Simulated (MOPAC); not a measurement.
# C2H6AlGeO− (SMILES C#[C][AlH2-][O][GeH3]) at PM6

What is the electrostatic solvation energy at fixed shape (COSMO, methanol) of C2H6AlGeO− at PM6? 

Program for the calculation: MOPAC 23.2.5.

8 further runs of the same task are left out: 4 that didn't finish, 4 set aside as unsound or not needed.

### Step 1. The molecule

The species is C2H6AlGeO− (11 atoms), meant as a singlet with charge -1. As SMILES, `C#[C][AlH2-][O][GeH3]`. Geometry: a GFN2-xTB relaxation, a rough one for these elements and not checked as a minimum. This is one conformer, not always the lowest.

Bond lengths: C1–C2 1.211 Å, C2–Al3 2.013 Å, Al3–O4 1.747 Å, O4–Ge5 1.666 Å, C1–H6 1.061 Å, Al3–H7 1.602 Å, Al3–H8 1.602 Å, Ge5–H9 1.518 Å, Ge5–H10 1.520 Å, Ge5–H11 1.520 Å. Some angles: C1–C2–Al3 177.2°, C2–Al3–O4 106.4°, Al3–O4–Ge5 178.3°, C2–C1–H6 179.3°, C2–Al3–H7 113.0°, C2–Al3–H8 113.4°, O4–Al3–H7 105.6°, O4–Al3–H8 105.5°, O4–Ge5–H9 112.0°, O4–Ge5–H10 111.8°.

### Step 2. Energy and gradient at PM6

mol.mop reads:

```
PM6 GRADIENTS DISP CHARGE=-1 1SCF BONDS AUX(PRECISION=9) THREADS=1


C     -2.421340 +1     2.031660 +1    -0.628430 +1
C     -1.330420 +1     1.526520 +1    -0.774390 +1
Al     0.479990 +1     0.714590 +1    -1.112930 +1
O      0.707160 +1    -0.513920 +1     0.108040 +1
Ge     0.876180 +1    -1.682420 +1     1.284000 +1
H     -3.379690 +1     2.466470 +1    -0.490880 +1
H      0.569160 +1    -0.051580 +1    -2.517540 +1
H      1.688520 +1     1.747200 +1    -0.913210 +1
H     -0.262470 +1    -1.646950 +1     2.287560 +1
H      2.167410 +1    -1.510510 +1     2.067810 +1
H      0.905500 +1    -3.081050 +1     0.689980 +1
```

On the command line:

```console
$ mopac mol.mop
```

mol.out:

```text
MOPAC v23.2.5
PM6 CALCULATION RESULTS
[...]
           Empirical Formula: C2 H6 O Al Ge  =    11 atoms
      MOLECULAR POINT GROUP   :   C1
[...]
     SCF FIELD WAS ACHIEVED
[...]
     *    WARNING - An energy term is incorrect or missing!
     *    FINAL HEAT OF FORMATION     =     41.54704 KCAL/MOL
     *    SUM OF CONTRIBUTIONS TO HoF =     29.54714 KCAL/MOL
     *                     DIFFERENCE =     11.99989 KCAL/MOL
          TOTAL ENERGY            =       -746.75341 EV
          ELECTRONIC ENERGY       =      -2235.71535 EV
          CORE-CORE REPULSION     =       1488.96194 EV
          COSMO AREA              =        162.43 SQUARE ANGSTROMS
          COSMO VOLUME            =        154.82 CUBIC ANGSTROMS
          GRADIENT NORM           =         61.33932          =       18.49450 PER ATOM
          IONIZATION POTENTIAL    =          4.836580 EV
          HOMO LUMO ENERGIES (EV) =         -4.837  5.510
          NO. OF FILLED LEVELS    =         14
          MOLECULAR WEIGHT        =        145.6403         POINT GROUP:  C1
[...]
                             CARTESIAN COORDINATES
   1    C       -2.421340000     2.031660000    -0.628430000
   2    C       -1.330420000     1.526520000    -0.774390000
   3   Al        0.479990000     0.714590000    -1.112930000
   4    O        0.707160000    -0.513920000     0.108040000
   5   Ge        0.876180000    -1.682420000     1.284000000
   6    H       -3.379690000     2.466470000    -0.490880000
   7    H        0.569160000    -0.051580000    -2.517540000
   8    H        1.688520000     1.747200000    -0.913210000
   9    H       -0.262470000    -1.646950000     2.287560000
  10    H        2.167410000    -1.510510000     2.067810000
  11    H        0.905500000    -3.081050000     0.689980000
           Empirical Formula: C2 H6 O Al Ge  =    11 atoms
[...]
              NET ATOMIC CHARGES AND DIPOLE CONTRIBUTIONS
  ATOM NO.   TYPE          CHARGE      No. of ELECS.   s-Pop       p-Pop       d-Pop
    1          C          -0.529261        4.5293     1.15220     3.37706
    2          C          -0.086543        4.0865     1.31464     2.77190
    3         Al           0.311211        2.6888     0.93951     1.70435     0.04493
    4          O          -0.855581        6.8556     1.62353     5.23205
    5         Ge           0.421854        3.5781     1.12508     2.45307
    6          H           0.154311        0.8457     0.84569
    7          H          -0.154462        1.1545     1.15446
    8          H          -0.154081        1.1541     1.15408
    9          H          -0.032086        1.0321     1.03209
   10          H          -0.037800        1.0378     1.03780
   11          H          -0.037561        1.0376     1.03756
 DIPOLE           X         Y         Z       TOTAL
 POINT-CHG.     3.070    -6.694     5.363     9.110
 HYBRID        -1.183     0.568     0.168     1.323
 SUM            1.886    -6.126     5.531     8.466
[...]
 * JOB ENDED NORMALLY *
[...]
```

Wall time 0.04 s (1 thread of Arm Neoverse N1, shared host).

### Step 3. Energy and one-electron properties at PM6 (COSMO methanol)

mol.xyz reads:

```xyz
11
properties of C2H6AlGeO
C     -2.421340     2.031660    -0.628430
C     -1.330420     1.526520    -0.774390
Al     0.479990     0.714590    -1.112930
O      0.707160    -0.513920     0.108040
Ge     0.876180    -1.682420     1.284000
H     -3.379690     2.466470    -0.490880
H      0.569160    -0.051580    -2.517540
H      1.688520     1.747200    -0.913210
H     -0.262470    -1.646950     2.287560
H      2.167410    -1.510510     2.067810
H      0.905500    -3.081050     0.689980
```

calc.mop reads:

```
DENSITY 1SCF CHARGE=-1 PI EPS=32.6 PM6 AUX(PRECISION=6) T=10M THREADS=1
properties of C2H6AlGeO

C  -2.42134 1  2.03166 1 -0.62843 1
C  -1.33042 1  1.52652 1 -0.77439 1
Al  0.47999 1  0.71459 1 -1.11293 1
O   0.70716 1 -0.51392 1  0.10804 1
Ge  0.87618 1 -1.68242 1  1.28400 1
H  -3.37969 1  2.46647 1 -0.49088 1
H   0.56916 1 -0.05158 1 -2.51754 1
H   1.68852 1  1.74720 1 -0.91321 1
H  -0.26247 1 -1.64695 1  2.28756 1
H   2.16741 1 -1.51051 1  2.06781 1
H   0.90550 1 -3.08105 1  0.68998 1
```

On the command line:

```console
$ obabel mol.xyz -omop -xk "DENSITY 1SCF CHARGE=-1 PI EPS=32.6 PM6 AUX(PRECISION=6) T=10M THREADS=1" -O calc.mop
$ mopac calc.mop
```

calc.out:

```text
MOPAC v23.2.5
PM6 CALCULATION RESULTS
[...]
           Empirical Formula: C2 H6 O Al Ge  =    11 atoms
      MOLECULAR POINT GROUP   :   C1
[...]
     SCF FIELD WAS ACHIEVED
[...]
          FINAL HEAT OF FORMATION =        -15.16528 KCAL/MOL =     -63.45153 KJ/MOL
          VAN DER WAALS AREA      =        162.43 SQUARE ANGSTROMS
          DIELECTRIC ENERGY       =         -2.56397 EV
          COSMO AREA              =        162.43 SQUARE ANGSTROMS
          COSMO VOLUME            =        154.82 CUBIC ANGSTROMS
          IONIZATION POTENTIAL    =          9.225422 EV
          HOMO LUMO ENERGIES (EV) =         -9.225  1.429
          NO. OF FILLED LEVELS    =         14
          MOLECULAR WEIGHT        =        145.6403         POINT GROUP:  C1
[...]
                             CARTESIAN COORDINATES
   1    C       -2.421340000     2.031660000    -0.628430000
   2    C       -1.330420000     1.526520000    -0.774390000
   3   Al        0.479990000     0.714590000    -1.112930000
   4    O        0.707160000    -0.513920000     0.108040000
   5   Ge        0.876180000    -1.682420000     1.284000000
   6    H       -3.379690000     2.466470000    -0.490880000
   7    H        0.569160000    -0.051580000    -2.517540000
   8    H        1.688520000     1.747200000    -0.913210000
   9    H       -0.262470000    -1.646950000     2.287560000
  10    H        2.167410000    -1.510510000     2.067810000
  11    H        0.905500000    -3.081050000     0.689980000
           Empirical Formula: C2 H6 O Al Ge  =    11 atoms
[...]
              NET ATOMIC CHARGES AND DIPOLE CONTRIBUTIONS
  ATOM NO.   TYPE          CHARGE      No. of ELECS.   s-Pop       p-Pop       d-Pop
    1          C          -0.465292        4.4653     1.16489     3.30040
    2          C          -0.164442        4.1644     1.30686     2.85758
    3         Al           0.285381        2.7146     0.93897     1.73103     0.04462
    4          O          -0.887082        6.8871     1.62585     5.26123
    5         Ge           0.322952        3.6770     1.14341     2.53363
    6          H           0.183182        0.8168     0.81682
    7          H          -0.161896        1.1619     1.16190
    8          H          -0.161486        1.1615     1.16149
    9          H           0.015946        0.9841     0.98405
   10          H           0.016639        0.9834     0.98336
   11          H           0.016099        0.9839     0.98390
 DIPOLE           X         Y         Z       TOTAL
 POINT-CHG.     2.431    -7.139     6.272     9.809
 HYBRID        -1.081     0.577     0.090     1.229
 SUM            1.350    -6.562     6.363     9.240
[...]
 * JOB ENDED NORMALLY *
[...]
```

Wall time 0.04 s (1 thread of Arm Neoverse N1, shared host).

Atomic charges (e):

| atom | program's own |
| --- | --- |
| C1 | -0.465 |
| C2 | -0.164 |
| Al3 | +0.285 |
| O4 | -0.887 |
| Ge5 | +0.323 |
| H6 | +0.183 |
| H7 | -0.162 |
| H8 | -0.161 |
| H9 | +0.016 |
| H10 | +0.017 |
| H11 | +0.016 |

### Step 4. Results

At PM6:

| quantity | value |
| --- | --- |
| gas phase: total energy | -27.44268 Eh |
| gas phase: HOMO energy | -4.84 eV |
| gas phase: LUMO energy | 5.51 eV |
| gas phase: HOMO–LUMO gap | 10.35 eV |
| gas phase: heat of formation at this unrelaxed shape | 41.5 kcal/mol |
| gas phase: largest force on an atom | 1.467 eV/Å |
| COSMO, methanol: HOMO energy | -9.22 eV |
| COSMO, methanol: LUMO energy | 1.43 eV |
| COSMO, methanol: HOMO–LUMO gap | 10.65 eV |
| COSMO, methanol: heat of formation | -15.2 kcal/mol |
| energy change from gas to solvent at fixed shape | -2.459 eV |

What this shows: The solvent model (COSMO, methanol) lowers the energy by 2.46 eV (−57 kcal/mol) at the same shape. It holds the electrostatic part alone, without cavity or dispersion terms. The largest force (gas phase) is 1.47 eV/Å: the shape isn't a stationary point for this species at this level.
